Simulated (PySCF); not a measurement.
# C5H11FN+: a tour of settings, part 2 of 3

PySCF 2.14.0. Atoms count from 0. The steps go on from the part before.

## Step 3: Indirect couplings: PBE0/6-31++G**

The job: settings as JSON, then the geometry in Å.

```
{"job": {"kind": "j", "xc": "PBE0", "basis": "6-31++G**"}, "charge": 1, "multiplicity": 1}
C     -1.087060     0.077222     1.181439
N     -0.337960    -0.022195    -0.078216
C     -1.253402    -0.178150    -1.209921
C      0.768156    -1.030414    -0.001018
C      1.801435     0.093499     0.159208
F      2.185518     0.244383     1.453977
C      0.678762     1.069266    -0.220013
H     -1.679770    -0.823913     1.331207
H     -1.754094     0.937411     1.148689
H     -0.399759     0.192969     2.018472
H     -0.695315    -0.251781    -2.141790
H     -1.848525    -1.081634    -1.083498
H     -1.922056     0.679942    -1.266889
H      0.686282    -1.710208     0.846372
H      0.870219    -1.595749    -0.924922
H      2.703229     0.067269    -0.453021
H      0.742239     1.438576    -1.241319
H      0.533341     1.899824     0.469586
```

Method: PBE0/6-31++G** indirect spin-spin coupling, non-relativistic, gas phase.

What it wrote:

```text
coarse grid: 14400 points
cycle   1  E = -351.0758026111  dE =  1.167e+00  |g| = 5.642e-01  |ddm| = 4.014e+00
cycle   2  E = -351.0083702224  dE =  6.743e-02  |g| = 8.555e-01  |ddm| = 2.477e+00
cycle   3  E = -351.1403981066  dE = -1.320e-01  |g| = 4.155e-02  |ddm| = 1.492e+00
cycle   4  E = -351.1406440647  dE = -2.460e-04  |g| = 2.333e-02  |ddm| = 7.646e-02
cycle   5  E = -351.1407541106  dE = -1.100e-04  |g| = 6.258e-03  |ddm| = 3.755e-02
cycle   6  E = -351.1407605944  dE = -6.484e-06  |g| = 1.939e-03  |ddm| = 6.973e-03
final grid: 137728 points
cycle   7  E = -351.0949586109  dE = -4.866e-05  |g| = 9.738e-03  |ddm| = 1.019e-01
cycle   8  E = -351.0949474729  dE =  1.114e-05  |g| = 1.277e-02  |ddm| = 3.413e-02
cycle   9  E = -351.0949796878  dE = -3.221e-05  |g| = 1.395e-03  |ddm| = 2.013e-02
cycle  10  E = -351.0949800506  dE = -3.627e-07  |g| = 1.991e-04  |ddm| = 1.597e-03
cycle  11  E = -351.0949800580  dE = -7.383e-09  |g| = 3.552e-05  |ddm| = 4.585e-04
cycle  12  E = -351.0949800581  dE = -1.965e-10  |g| = 1.944e-05  |ddm| = 8.236e-05
converged SCF energy = -351.0949800581

Indirect spin-spin couplings (Hz)
  i      j    bonds     total        FC       PSO       DSO        SD
  0 C    1 N    1    -11.080   -10.232    -0.067    -0.122    -0.659
  0 C    2 C    2     -0.649    -0.477    -0.174     0.002         -
  0 C    3 C    2     -0.612    -0.498    -0.131     0.018         -
  0 C    4 C    3     -0.141    -0.123    -0.001    -0.017         -
  0 C    5 F    4      0.758     1.160    -0.346     0.026    -0.082
  0 C    6 C    2     -0.619    -0.506    -0.131     0.018         -
  0 C    7 H    1    157.150   156.130     0.218     0.802         -
  0 C    8 H    1    157.174   156.155     0.218     0.802         -
  0 C    9 H    1    163.223   162.208     0.160     0.854         -
  0 C   10 H    3      6.289     6.483     0.328    -0.522         -
  0 C   11 H    3      1.690     1.687    -0.032     0.035         -
  0 C   12 H    3      1.688     1.685    -0.032     0.035         -
  0 C   13 H    3      4.161     4.053    -0.113     0.221         -
  0 C   14 H    3      3.174     3.332     0.278    -0.436         -
  0 C   15 H    4      0.156     0.297     0.317    -0.458         -
  0 C   16 H    3      3.179     3.336     0.278    -0.436         -
  0 C   17 H    3      4.166     4.058    -0.113     0.221         -
  1 N    2 C    1    -11.934   -11.133    -0.032    -0.120    -0.649
  1 N    3 C    1    -11.835    -9.950    -0.853    -0.133    -0.899
  1 N    4 C    2      0.593     0.487     0.096    -0.047     0.057
  1 N    5 F    3      0.853     0.490     0.180     0.022     0.161
  1 N    6 C    1    -11.861    -9.977    -0.852    -0.133    -0.899
  1 N    7 H    2      0.533     0.615    -0.060    -0.021    -0.001
  1 N    8 H    2      0.530     0.612    -0.060    -0.021    -0.001
  1 N    9 H    2      0.472     0.527    -0.028    -0.031     0.004
  1 N   10 H    2      0.205     0.261    -0.040    -0.015    -0.002
  1 N   11 H    2      0.697     0.774    -0.059    -0.017    -0.002
  1 N   12 H    2      0.694     0.772    -0.059    -0.017    -0.002
  1 N   13 H    2      0.518     0.736    -0.192    -0.013    -0.015
  1 N   14 H    2      0.228     0.465    -0.209    -0.016    -0.012
  1 N   15 H    3     -4.952    -5.054    -0.079     0.148     0.033
  1 N   16 H    2      0.222     0.459    -0.209    -0.016    -0.012
  1 N   17 H    2      0.511     0.729    -0.192    -0.012    -0.015
  2 C    3 C    2      0.517     0.668    -0.157     0.006         -
  2 C    4 C    3      3.377     3.420     0.011    -0.054         -
  2 C    5 F    4      2.793     2.906     0.250    -0.332    -0.031
  2 C    6 C    2      0.521     0.672    -0.157     0.006         -
  2 C    7 H    3      1.714     1.704    -0.018     0.028         -
  2 C    8 H    3      1.709     1.699    -0.018     0.028         -
  2 C    9 H    3      6.748     6.930     0.332    -0.514         -
  2 C   10 H    1    157.701   156.636     0.278     0.788         -
  2 C   11 H    1    157.573   156.549     0.255     0.769         -
  2 C   12 H    1    157.602   156.578     0.255     0.769         -
  2 C   13 H    3      0.862     0.982     0.187    -0.307         -
  2 C   14 H    3      3.669     3.585    -0.097     0.180         -
  2 C   15 H    4      0.706     0.796     0.180    -0.270         -
  2 C   16 H    3      3.681     3.597    -0.097     0.180         -
  2 C   17 H    3      0.859     0.979     0.187    -0.307         -
  3 C    4 C    1     52.952    52.579     0.069     0.303         -
  3 C    5 F    2     27.165    22.951     2.450     0.035     1.730
  3 C    6 C    2     -1.458    -1.324    -0.207     0.073         -
  3 C    7 H    3      2.060     2.056    -0.030     0.034         -
  3 C    8 H    3      7.198     7.352     0.326    -0.480         -
  3 C    9 H    3      1.322     1.311    -0.147     0.158         -
  3 C   10 H    3      1.452     1.401    -0.054     0.105         -
  3 C   11 H    3      1.675     1.682    -0.029     0.023         -
  3 C   12 H    3      7.465     7.620     0.320    -0.474         -
  3 C   13 H    1    175.467   174.730    -0.316     1.054         -
  3 C   14 H    1    168.524   167.684    -0.183     1.023         -
  3 C   15 H    2      0.309     0.324     0.118    -0.134         -
  3 C   16 H    3      1.090     1.248     0.067    -0.226         -
  3 C   17 H    3      2.766     2.996     0.217    -0.446         -
  4 C    5 F    1   -199.162  -227.655    13.777     1.014    13.702
  4 C    6 C    1     52.967    52.595     0.069     0.303         -
  4 C    7 H    4     -0.390    -0.280     0.194    -0.303         -
  4 C    8 H    4     -0.389    -0.280     0.193    -0.303         -
  4 C    9 H    4     -0.208    -0.236    -0.135     0.163         -
  4 C   11 H    4     -0.167    -0.082     0.233    -0.318         -
  4 C   12 H    4     -0.172    -0.087     0.232    -0.318         -
  4 C   13 H    2     -5.019    -5.224     0.231    -0.026         -
  4 C   14 H    2     -0.924    -1.115     0.170     0.022         -
  4 C   15 H    1    186.277   185.623    -0.572     1.226         -
  4 C   16 H    2     -0.947    -1.139     0.169     0.023         -
  4 C   17 H    2     -5.033    -5.238     0.230    -0.025         -
  5 F    6 C    2     27.127    22.907     2.453     0.034     1.733
  5 F    7 H    5     -0.152     0.200     0.503    -0.746    -0.109
  5 F    8 H    5     -0.152     0.200     0.502    -0.745    -0.110
  5 F    9 H    5      0.965     0.966    -1.606     1.551     0.055
  5 F   10 H    5     -0.367     0.306     0.534    -1.149    -0.058
  5 F   13 H    3     15.230    14.582     0.584     0.455    -0.391
  5 F   14 H    3     18.622    19.770     0.788    -1.716    -0.220
  5 F   15 H    2     46.968    45.634     5.566    -0.935    -3.297
  5 F   16 H    3     18.625    19.774     0.786    -1.715    -0.219
  5 F   17 H    3     15.234    14.586     0.586     0.454    -0.391
  6 C    7 H    3      7.208     7.362     0.326    -0.480         -
  6 C    8 H    3      2.067     2.062    -0.030     0.034         -
  6 C    9 H    3      1.320     1.308    -0.146     0.158         -
  6 C   10 H    3      1.448     1.397    -0.055     0.105         -
  6 C   11 H    3      7.468     7.623     0.320    -0.475         -
  6 C   12 H    3      1.683     1.690    -0.030     0.024         -
  6 C   13 H    3      2.759     2.989     0.216    -0.446         -
  6 C   14 H    3      1.093     1.251     0.067    -0.226         -
  6 C   15 H    2      0.341     0.357     0.119    -0.135         -
  6 C   16 H    1    168.542   167.700    -0.182     1.024         -
  6 C   17 H    1    175.459   174.721    -0.316     1.054         -
  7 H    8 H    2    -16.459   -15.910     1.788    -2.337         -
  7 H    9 H    2    -16.530   -15.999     1.653    -2.184         -
  7 H   10 H    4     -0.427     0.099     1.169    -1.694         -
  7 H   11 H    4      0.217    -0.249    -1.121     1.588         -
  7 H   12 H    4     -0.354    -0.156     0.382    -0.579         -
  7 H   14 H    4     -0.539    -0.245     0.620    -0.914         -
  7 H   15 H    5     -0.506     0.016     1.196    -1.718         -
  7 H   16 H    4      1.492     2.090     1.436    -2.033         -
  8 H    9 H    2    -16.526   -15.994     1.653    -2.184         -
  8 H   10 H    4     -0.426     0.099     1.169    -1.695         -
  8 H   11 H    4     -0.353    -0.156     0.381    -0.578         -
  8 H   12 H    4      0.218    -0.247    -1.120     1.585         -
  8 H   14 H    4      1.490     2.088     1.435    -2.033         -
  8 H   15 H    5     -0.506     0.016     1.196    -1.718         -
  8 H   16 H    4     -0.540    -0.246     0.621    -0.916         -
  9 H   10 H    4      3.522     4.125     1.471    -2.073         -
  9 H   11 H    4     -0.420     0.088     1.138    -1.646         -
  9 H   12 H    4     -0.420     0.088     1.138    -1.646         -
  9 H   13 H    4      0.336    -0.129    -1.034     1.499         -
  9 H   14 H    4     -0.507     0.073     1.227    -1.807         -
  9 H   15 H    5     -0.431     0.095     1.052    -1.578         -
  9 H   16 H    4     -0.510     0.070     1.228    -1.808         -
  9 H   17 H    4      0.334    -0.129    -1.031     1.494         -
 10 H   11 H    2    -16.438   -15.849     1.773    -2.363         -
 10 H   12 H    2    -16.442   -15.853     1.773    -2.361         -
 10 H   13 H    4     -0.588    -0.132     1.005    -1.461         -
 10 H   14 H    4      0.225    -0.345    -1.269     1.839         -
 10 H   16 H    4      0.227    -0.344    -1.270     1.841         -
 10 H   17 H    4     -0.588    -0.132     1.005    -1.461         -
 11 H   12 H    2    -16.978   -16.398     1.823    -2.402         -
 11 H   13 H    4     -0.232    -0.158     0.107    -0.182         -
 11 H   15 H    5     -0.333     0.043     0.934    -1.311         -
 12 H   15 H    5     -0.334     0.043     0.934    -1.310         -
 12 H   17 H    4     -0.232    -0.158     0.106    -0.180         -
 13 H   14 H    2    -17.038   -16.565     1.537    -2.009         -
 13 H   15 H    3      0.547     1.132     1.270    -1.855         -
 13 H   16 H    4     -1.701    -0.909     1.623    -2.414         -
 13 H   17 H    4      3.799     4.337     1.190    -1.728         -
 14 H   15 H    3      5.217     5.069    -0.018     0.166         -
 14 H   16 H    4      0.879     1.004     0.217    -0.342         -
 14 H   17 H    4     -1.702    -0.910     1.623    -2.414         -
 15 H   16 H    3      5.220     5.071    -0.018     0.166         -
 15 H   17 H    3      0.548     1.133     1.271    -1.857         -
 16 H   17 H    2    -17.046   -16.574     1.537    -2.009         -
```

Wall time 3.6 min (1 thread of Intel Xeon at 2.50GHz, shared host); peak memory 0.83 GiB.

The basis is not made for couplings: without tight functions at the nuclei these values are rough.

This run: J(C4,F5) -199.2 Hz, J(C4,H15) 186.3 Hz, J(C3,H13) 175.5 Hz (means over like pairs).

## Step 4: Indirect couplings: PBE0/IGLO-II

Same as in step 3 but for these lines:

```diff
@@ -1,2 +1,2 @@
-{"job": {"kind": "j", "xc": "PBE0", "basis": "6-31++G**"}, "charge": 1, "multiplicity": 1}
+{"job": {"kind": "j", "xc": "PBE0", "basis": "IGLO-II", "scf": {"level_shift": 0.2}}, "charge": 1, "multiplicity": 1}
 C     -1.087060     0.077222     1.181439
```

Method: PBE0/IGLO-II indirect spin-spin coupling, non-relativistic, gas phase.

What it wrote:

```text
final grid: 137728 points
cycle   1  E = -351.0595687897  dE =  1.211e+00  |g| = 7.076e-01  |ddm| = 2.951e+00
cycle   2  E = -351.0689092436  dE = -9.340e-03  |g| = 7.840e-01  |ddm| = 9.147e-01
cycle   3  E = -351.1611672377  dE = -9.226e-02  |g| = 1.306e-01  |ddm| = 3.367e-01
cycle   4  E = -351.1650316270  dE = -3.864e-03  |g| = 2.723e-02  |ddm| = 1.097e-01
cycle   5  E = -351.1651482122  dE = -1.166e-04  |g| = 9.337e-03  |ddm| = 2.767e-02
cycle   6  E = -351.1651595406  dE = -1.133e-05  |g| = 3.797e-03  |ddm| = 5.895e-03
cycle   7  E = -351.1651620578  dE = -2.517e-06  |g| = 6.980e-04  |ddm| = 2.174e-03
cycle   8  E = -351.1651621625  dE = -1.048e-07  |g| = 1.455e-04  |ddm| = 7.277e-04
cycle   9  E = -351.1651621695  dE = -7.007e-09  |g| = 4.021e-05  |ddm| = 2.296e-04
cycle  10  E = -351.1651621702  dE = -7.025e-10  |g| = 1.111e-05  |ddm| = 8.792e-05
level shift removed, Fock matrix diagonalised once more
converged SCF energy = -351.1651621702

Indirect spin-spin couplings (Hz)
  i      j    bonds     total        FC       PSO       DSO        SD
  0 C    1 N    1     -4.622    -3.760     0.036    -0.120    -0.778
  0 C    2 C    2      0.923     1.129    -0.206    -0.001         -
  0 C    3 C    2     -0.128     0.008    -0.152     0.016         -
  0 C    4 C    3      0.316     0.339    -0.004    -0.019         -
  0 C    6 C    2     -0.138    -0.001    -0.152     0.016         -
  0 C    7 H    1    132.593   131.724     0.039     0.830         -
  0 C    8 H    1    132.620   131.751     0.039     0.830         -
  0 C    9 H    1    134.954   134.145    -0.076     0.886         -
  0 C   10 H    3      7.600     7.652     0.471    -0.523         -
  0 C   11 H    3      2.012     2.032    -0.052     0.032         -
  0 C   12 H    3      2.011     2.031    -0.052     0.032         -
  0 C   13 H    3      4.937     4.895    -0.177     0.220         -
  0 C   14 H    3      3.773     3.824     0.386    -0.437         -
  0 C   15 H    4      0.220     0.255     0.423    -0.458         -
  0 C   16 H    3      3.777     3.827     0.387    -0.437         -
  0 C   17 H    3      4.936     4.894    -0.177     0.219         -
  1 N    2 C    1     -5.056    -4.245     0.071    -0.118    -0.764
  1 N    3 C    1     -4.930    -2.774    -0.955    -0.131    -1.070
  1 N    4 C    2      0.647     0.509     0.125    -0.047     0.061
  1 N    5 F    3      0.635     0.242     0.187     0.026     0.180
  1 N    6 C    1     -4.955    -2.800    -0.954    -0.131    -1.069
  1 N    7 H    2      0.517     0.584    -0.042    -0.022    -0.001
  1 N    8 H    2      0.513     0.580    -0.043    -0.022    -0.001
  1 N    9 H    2      0.476     0.518    -0.013    -0.033     0.004
  1 N   10 H    2      0.297     0.348    -0.031    -0.016    -0.003
  1 N   11 H    2      0.680     0.744    -0.042    -0.018    -0.003
  1 N   12 H    2      0.674     0.738    -0.043    -0.018    -0.003
  1 N   13 H    2      0.523     0.728    -0.173    -0.015    -0.018
  1 N   14 H    2      0.277     0.500    -0.189    -0.018    -0.016
  1 N   15 H    3     -5.876    -5.952    -0.106     0.146     0.035
  1 N   16 H    2      0.269     0.492    -0.189    -0.018    -0.016
  1 N   17 H    2      0.514     0.720    -0.173    -0.014    -0.018
  2 C    3 C    2     -0.256    -0.081    -0.178     0.003         -
  2 C    4 C    3      3.964     4.005     0.014    -0.055         -
  2 C    5 F    4      3.531     3.506     0.404    -0.339    -0.039
  2 C    6 C    2     -0.251    -0.076    -0.178     0.004         -
  2 C    7 H    3      2.072     2.085    -0.038     0.026         -
  2 C    8 H    3      2.068     2.081    -0.038     0.026         -
  2 C    9 H    3      8.176     8.220     0.471    -0.515         -
  2 C   10 H    1    132.103   131.208     0.079     0.816         -
  2 C   11 H    1    132.421   131.540     0.082     0.799         -
  2 C   12 H    1    132.453   131.572     0.083     0.799         -
  2 C   13 H    3      0.967     1.019     0.256    -0.308         -
  2 C   14 H    3      4.447     4.420    -0.151     0.178         -
  2 C   15 H    4      0.641     0.678     0.233    -0.271         -
  2 C   16 H    3      4.464     4.437    -0.151     0.178         -
  2 C   17 H    3      0.964     1.016     0.256    -0.308         -
  3 C    4 C    1     31.522    31.193     0.025     0.304         -
  3 C    5 F    2     27.467    22.278     3.047     0.018     2.125
  3 C    6 C    2     -7.368    -7.190    -0.247     0.070         -
  3 C    7 H    3      2.574     2.581    -0.040     0.033         -
  3 C    8 H    3      8.176     8.206     0.450    -0.480         -
  3 C    9 H    3      1.906     1.937    -0.187     0.156         -
  3 C   10 H    3      2.105     2.083    -0.081     0.102         -
  3 C   11 H    3      2.099     2.120    -0.042     0.021         -
  3 C   12 H    3      8.305     8.338     0.442    -0.475         -
  3 C   13 H    1    146.331   145.841    -0.599     1.089         -
  3 C   14 H    1    140.275   139.667    -0.446     1.054         -
  3 C   15 H    2      1.123     1.160     0.091    -0.128         -
  3 C   16 H    3      0.860     0.999     0.087    -0.226         -
  3 C   17 H    3      2.968     3.112     0.302    -0.446         -
  4 C    5 F    1   -288.474  -319.343    13.768     0.921    16.180
  4 C    6 C    1     31.537    31.208     0.025     0.304         -
  4 C    7 H    4     -0.383    -0.328     0.247    -0.303         -
  4 C    8 H    4     -0.383    -0.327     0.247    -0.303         -
  4 C    9 H    4     -0.239    -0.217    -0.181     0.159         -
  4 C   11 H    4     -0.178    -0.146     0.285    -0.316         -
  4 C   12 H    4     -0.185    -0.153     0.284    -0.316         -
  4 C   13 H    2     -6.026    -6.185     0.182    -0.023         -
  4 C   14 H    2     -1.220    -1.357     0.106     0.031         -
  4 C   15 H    1    169.374   169.076    -0.975     1.274         -
  4 C   16 H    2     -1.250    -1.387     0.105     0.032         -
  4 C   17 H    2     -6.044    -6.203     0.182    -0.023         -
  5 F    6 C    2     27.435    22.238     3.051     0.017     2.128
  5 F    9 H    5      1.163     1.492    -1.936     1.538     0.069
  5 F   11 H    5      0.233     0.194     1.265    -1.183    -0.043
  5 F   12 H    5      0.231     0.191     1.265    -1.182    -0.043
  5 F   13 H    3     16.977    16.192     0.784     0.423    -0.421
  5 F   14 H    3     19.786    20.218     1.569    -1.747    -0.253
  5 F   15 H    2     56.620    54.142     7.121    -1.022    -3.622
  5 F   16 H    3     19.786    20.219     1.567    -1.747    -0.252
  5 F   17 H    3     16.970    16.184     0.786     0.422    -0.422
  6 C    7 H    3      8.183     8.213     0.450    -0.481         -
  6 C    8 H    3      2.577     2.584    -0.040     0.033         -
  6 C    9 H    3      1.901     1.932    -0.186     0.156         -
  6 C   10 H    3      2.104     2.082    -0.081     0.103         -
  6 C   11 H    3      8.316     8.349     0.443    -0.476         -
  6 C   12 H    3      2.111     2.132    -0.043     0.022         -
  6 C   13 H    3      2.961     3.105     0.302    -0.446         -
  6 C   14 H    3      0.861     1.000     0.088    -0.227         -
  6 C   15 H    2      1.162     1.198     0.092    -0.128         -
  6 C   16 H    1    140.274   139.665    -0.445     1.055         -
  6 C   17 H    1    146.317   145.825    -0.598     1.090         -
  7 H    8 H    2    -14.385   -14.257     2.155    -2.283         -
  7 H    9 H    2    -14.483   -14.371     2.018    -2.130         -
  7 H   12 H    4     -0.315    -0.180     0.435    -0.570         -
  7 H   13 H    4     -0.179    -0.231    -1.204     1.256         -
  7 H   14 H    4     -0.356    -0.240     0.788    -0.905         -
  7 H   16 H    4      1.878     2.010     1.891    -2.024         -
  7 H   17 H    4      0.520     0.616     1.568    -1.663         -
  8 H    9 H    2    -14.481   -14.369     2.018    -2.129         -
  8 H   11 H    4     -0.315    -0.180     0.433    -0.568         -
  8 H   13 H    4      0.527     0.622     1.567    -1.662         -
  8 H   14 H    4      1.876     2.008     1.891    -2.023         -
  8 H   16 H    4     -0.357    -0.240     0.791    -0.908         -
  8 H   17 H    4     -0.184    -0.236    -1.204     1.256         -
  9 H   10 H    4      3.885     4.007     1.942    -2.065         -
 10 H   11 H    2    -14.410   -14.272     2.170    -2.308         -
 10 H   12 H    2    -14.419   -14.281     2.168    -2.307         -
 10 H   13 H    4     -0.223    -0.091     1.318    -1.450         -
 10 H   17 H    4     -0.223    -0.091     1.319    -1.451         -
 11 H   12 H    2    -14.958   -14.822     2.212    -2.348         -
 11 H   13 H    4     -0.239    -0.157     0.094    -0.176         -
 11 H   14 H    4     -0.255    -0.220    -0.557     0.521         -
 11 H   16 H    4      0.276     0.378     1.531    -1.632         -
 11 H   17 H    4      0.312     0.442     1.736    -1.866         -
 12 H   13 H    4      0.311     0.442     1.735    -1.866         -
 12 H   14 H    4      0.265     0.366     1.530    -1.631         -
 12 H   16 H    4     -0.254    -0.219    -0.558     0.523         -
 12 H   17 H    4     -0.239    -0.158     0.092    -0.173         -
 13 H   14 H    2    -15.504   -15.422     1.873    -1.955         -
 13 H   15 H    3      1.447     1.605     1.677    -1.835         -
 13 H   16 H    4     -1.104    -0.882     2.177    -2.400         -
 13 H   17 H    4      3.854     4.047     1.523    -1.716         -
 14 H   15 H    3      5.159     5.164    -0.186     0.181         -
 14 H   16 H    4      0.661     0.797     0.196    -0.332         -
 14 H   17 H    4     -1.106    -0.883     2.178    -2.400         -
 15 H   16 H    3      5.161     5.166    -0.186     0.181         -
 15 H   17 H    3      1.449     1.606     1.678    -1.836         -
 16 H   17 H    2    -15.512   -15.430     1.874    -1.955         -
```

Wall time 3.2 min (1 thread of Intel Xeon at 2.50GHz, shared host); peak memory 0.88 GiB.

Key values: J(C4,F5) -288.5 Hz, J(C4,H15) 169.4 Hz, J(C3,H13) 146.3 Hz (means over like pairs).

(Continued in part 3 of 3.)
